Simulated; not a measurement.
**CH5As: saddle search for pyramidal inversion**

Wanted for CH5As: a saddle search for pyramidal inversion.

Computed with an electronic-structure code, driven from Python. Level of theory: PBE/def2-SVP.

### Step 1. Starting point

Bond lengths: C1–As2 1.975 Å, C1–H3 1.077 Å, C1–H4 1.119 Å, C1–H5 1.173 Å, As2–H6 1.566 Å, As2–H7 1.559 Å. Angles: C1–As2–H6 94.3°, C1–As2–H7 94.1°, H6–As2–H7 93.4°, As2–C1–H3 111.2°, As2–C1–H4 107.8°, As2–C1–H5 106.8°, H3–C1–H4 115.8°, H3–C1–H5 105.7°, H4–C1–H5 109.2°.

No structure file is read: the coordinates are typed or built in the script.

### Step 2. The code

Input file ts_ch5as.py:

```python
import itertools

import dft as az
from ase.data import atomic_numbers, covalent_radii
import numpy as np

GEOMETRY = """
C    -0.01360   -0.77930   -0.22340
As    0.74360    0.81140    0.67040
H    -0.29830   -1.53080    0.49430
H     0.71150   -1.10710   -1.00980
H    -1.01100   -0.43640   -0.73630
H    -0.61420    1.23440    1.32500
H     0.54320    1.73980   -0.56580
"""


def main() -> None:
    geometry = az.Crystal.molecule()
    for line in GEOMETRY.strip().splitlines():
        symbol, *xyz = line.split()
        geometry = geometry.atom(symbol, [float(v) for v in xyz])

    base = geometry.calculation()
    base = base.basis(gaussian="def2-SVP").functional("PBE")
    base = base.accuracy("medium").scf(lower_state_search="off")
    symbols = [site.symbol for site in geometry.cartesian_sites]
    start = np.array([site.position_ang for site in geometry.cartesian_sites], dtype=float)
    report = base.relax(force_tolerance=0.005, max_steps=100).run().report
    end = np.array(report["positions_ang"])

    a, b, d = end[[0, 5, 6]]
    normal = np.cross(b - a, d - a)
    normal /= np.linalg.norm(normal)
    flat = end.copy()
    flat[1] -= 0.8 * ((end[1] - a) @ normal) * normal
    guess = np.zeros_like(flat)
    guess[1] = normal
    near = az.Crystal.molecule()
    for symbol, place in zip(symbols, flat):
        near = near.atom(symbol, place.tolist())
    search = (
        near.calculation()
        .basis(gaussian="def2-SVP")
        .functional("PBE")
        .accuracy("medium")
        .scf(lower_state_search="off")
        .saddle(mode_guess=guess.tolist(), force_tolerance=0.01, max_steps=40)
    )
    steps = []
    top = search.session().plan().execute(on_event=lambda e: steps.append(e["data"]) if e["event"] == "saddle_step" else None).report
    for s in steps:
        print(f"step {s['step']:2d}  E = {s['lagrangian_ev']:.5f} eV  force {s['allowed_force_max_ev_ang']:.4f} eV/A  curvature {s['curvature_ev_ang2']:.3f} eV/A^2")
    print(f"minimum {report['free_energy_ev']:.5f} eV, saddle {top['free_energy_ev']:.5f} eV")
    print(f"electronic barrier {96.485332 * (top['free_energy_ev'] - report['free_energy_ev']):.2f} kJ/mol")
    saddle = np.array(top["positions_ang"])
    radius = [covalent_radii[atomic_numbers[s]] for s in symbols]
    span = lambda where, i, j: np.linalg.norm(where[i] - where[j])
    bonded = [(i, j) for i, j in itertools.combinations(range(len(symbols)), 2) if min(span(end, i, j), span(saddle, i, j)) < 1.2 * (radius[i] + radius[j])]
    print("pair        before    after (A)")
    for i, j in bonded:
        print(f"{symbols[i]}{i}-{symbols[j]}{j}".ljust(10), f"{span(end, i, j):8.4f} {span(saddle, i, j):8.4f}")


if __name__ == "__main__":
    main()
```

### Step 3. The calls as engine input

The package turns the script's settings into the engine's input (first run):

```yaml
crystal:
  periodic: [false, false, false]
  atoms:
    - { symbol: C, position_ang: [-0.0136, -0.7793, -0.2234] }
    - { symbol: As, position_ang: [0.7436, 0.8114, 0.6704] }
    - { symbol: H, position_ang: [-0.2983, -1.5308, 0.4943] }
    - { symbol: H, position_ang: [0.7115, -1.1071, -1.0098] }
    - { symbol: H, position_ang: [-1.011, -0.4364, -0.7363] }
    - { symbol: H, position_ang: [-0.6142, 1.2344, 1.325] }
    - { symbol: H, position_ang: [0.5432, 1.7398, -0.5658] }
accuracy: medium
basis:
  gaussian:
    orbitals: def2-SVP
hamiltonian:
  xc: pbe
scf:
  lower_state_search: "off"
relax:
  f_tol: 0.005
  max_steps: 100
```

### Step 4. The run

Started as:

```
python ts_ch5as.py
```

Output:

```text
step  1  E = -61936.57932 eV  force 5.5873 eV/A  curvature -29.370 eV/A^2
step  2  E = -61937.77021 eV  force 3.3724 eV/A  curvature -24.550 eV/A^2
step  3  E = -61938.29433 eV  force 2.0997 eV/A  curvature -20.628 eV/A^2
step  4  E = -61938.52597 eV  force 0.5938 eV/A  curvature -17.428 eV/A^2
step  5  E = -61938.54081 eV  force 0.2901 eV/A  curvature -16.615 eV/A^2
step  6  E = -61938.55617 eV  force 0.1170 eV/A  curvature -16.588 eV/A^2
step  7  E = -61938.55652 eV  force 0.0832 eV/A  curvature -16.580 eV/A^2
step  8  E = -61938.55672 eV  force 0.0235 eV/A  curvature -16.584 eV/A^2
step  9  E = -61938.55673 eV  force 0.0042 eV/A  curvature -16.589 eV/A^2
minimum -61940.40239 eV, saddle -61938.55676 eV
electronic barrier 178.08 kJ/mol
pair        before    after (A)
C0-As1       1.9956   1.9443
C0-H2        1.1071   1.1059
C0-H3        1.1071   1.1059
C0-H4        1.1051   1.1058
As1-H5       1.5430   1.4866
As1-H6       1.5430   1.4866
```

Wall time 66 s (1 thread of Arm Neoverse V1, shared host); peak memory 0.18 GiB.

### Step 5. What changed from run to run

The engine's inputs for the other runs:

Run 2, against run 1:

```diff
@@ -4,7 +4,7 @@
-    - { symbol: C, position_ang: [-0.0136, -0.7793, -0.2234] }
-    - { symbol: As, position_ang: [0.7436, 0.8114, 0.6704] }
-    - { symbol: H, position_ang: [-0.2983, -1.5308, 0.4943] }
-    - { symbol: H, position_ang: [0.7115, -1.1071, -1.0098] }
-    - { symbol: H, position_ang: [-1.011, -0.4364, -0.7363] }
-    - { symbol: H, position_ang: [-0.6142, 1.2344, 1.325] }
-    - { symbol: H, position_ang: [0.5432, 1.7398, -0.5658] }
+    - { symbol: C, position_ang: [-0.06192230646702484, -0.7569068189150481, -0.2567134351296505] }
+    - { symbol: As, position_ang: [0.12532409292697322, 0.9282649938836423, 0.3248971642936506] }
+    - { symbol: H, position_ang: [-0.25143112399961437, -1.5496813202495483, 0.4925055165241764] }
+    - { symbol: H, position_ang: [0.6737658778237218, -1.1417166834239476, -0.9891141445673535] }
+    - { symbol: H, position_ang: [-1.004985083335081, -0.5120436169376912, -0.7781667349860083] }
+    - { symbol: H, position_ang: [-0.5838360190287302, 1.287770393476869, 1.3145116058438995] }
+    - { symbol: H, position_ang: [0.5506281303592093, 1.7896792887897925, -0.504884705100858] }
@@ -19,3 +19,11 @@
-relax:
-  f_tol: 0.005
-  max_steps: 100
+saddle:
+  mode_guess:
+    - [0.0, 0.0, 0.0]
+    - [-0.8568721215070035, 0.15829764451579503, -0.49062411592260535]
+    - [0.0, 0.0, 0.0]
+    - [0.0, 0.0, 0.0]
+    - [0.0, 0.0, 0.0]
+    - [0.0, 0.0, 0.0]
+    - [0.0, 0.0, 0.0]
+  f_tol: 0.01
+  max_steps: 40
```

### Step 6. What each run gave

The 2 runs, in the order started:

```csv
run,kind of run,energy from run 1 (eV),SCF cycles in all,CPU time (s)
1,relaxation,0.0000,45,5.5
2,saddle search,1.8456,422,60
```

### Step 7. Path of the relaxation of run 1

Relaxation path:

| step | energy from step 1 (eV) | largest force component (eV/Å) |
| --- | --- | --- |
| 1 | 0.0000 | 1.8849 |
| 2 | -0.1276 | 0.6761 |
| 3 | -0.1441 | 0.0898 |
| 4 | -0.1457 | 0.0094 |
| 5 | -0.1457 | 0.0010 |

Step 1 is the start.

Before: Bond lengths: C1–As2 1.975 Å, C1–H3 1.077 Å, C1–H4 1.119 Å, C1–H5 1.173 Å, As2–H6 1.566 Å, As2–H7 1.559 Å. Angles: C1–As2–H6 94.3°, C1–As2–H7 94.1°, H6–As2–H7 93.4°, As2–C1–H3 111.2°, As2–C1–H4 107.8°, As2–C1–H5 106.8°, H3–C1–H4 115.8°, H3–C1–H5 105.7°, H4–C1–H5 109.2°.

After: Bond lengths: C1–As2 1.996 Å, C1–H3 1.107 Å, C1–H4 1.107 Å, C1–H5 1.105 Å, As2–H6 1.543 Å, As2–H7 1.543 Å. Angles: C1–As2–H6 95.2°, C1–As2–H7 95.2°, H6–As2–H7 91.1°, As2–C1–H3 108.4°, As2–C1–H4 108.4°, As2–C1–H5 112.9°, H3–C1–H4 108.2°, H3–C1–H5 109.4°, H4–C1–H5 109.4°.

### Step 8. What came out

| quantity | value |
| --- | --- |
| runs compared | 2 |
| moves of the relaxation of run 1 | 4 |
| energy gained in run 1 | 0.146 eV |
| last largest force component of run 1 | 0.0010 eV/Å |

In words: The dearest, run 2 (saddle search), took some 11 times as long as run 1 (relaxation). Run 1: After 4 moves the largest shift is 0.087 Å, of atom 5 (H). The energies are electronic: no zero-point or thermal terms, and the basis set is short of its limit. No separate frequency run checks the order of the saddle point.
